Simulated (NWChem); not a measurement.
```csv
,SMILES,formula,geometry optimised at
A,[Ag][I],AgI,PBE0-D3(BJ)/def2-TZVP
B,C1[SiH](F)CC1,C3H7FSi,B3LYP/6-31G* (spherical d)
C,O[SiH2]/C=C/Cl,C2H5ClOSi,PBE0/def2-SVP
D,F/C=C\Br,C2H2BrF,PBE0/def2-SVP
```

### Question
Rank by dipole moment, lowest first, as NWChem gives it at Hartree-Fock/def2-SVP; def2 core potentials past Kr. Flexible species stand in one conformer each, which need not be the lowest.

### Answer
C (1.28 D), B (1.76 D), D (2.42 D), A (6.80 D)
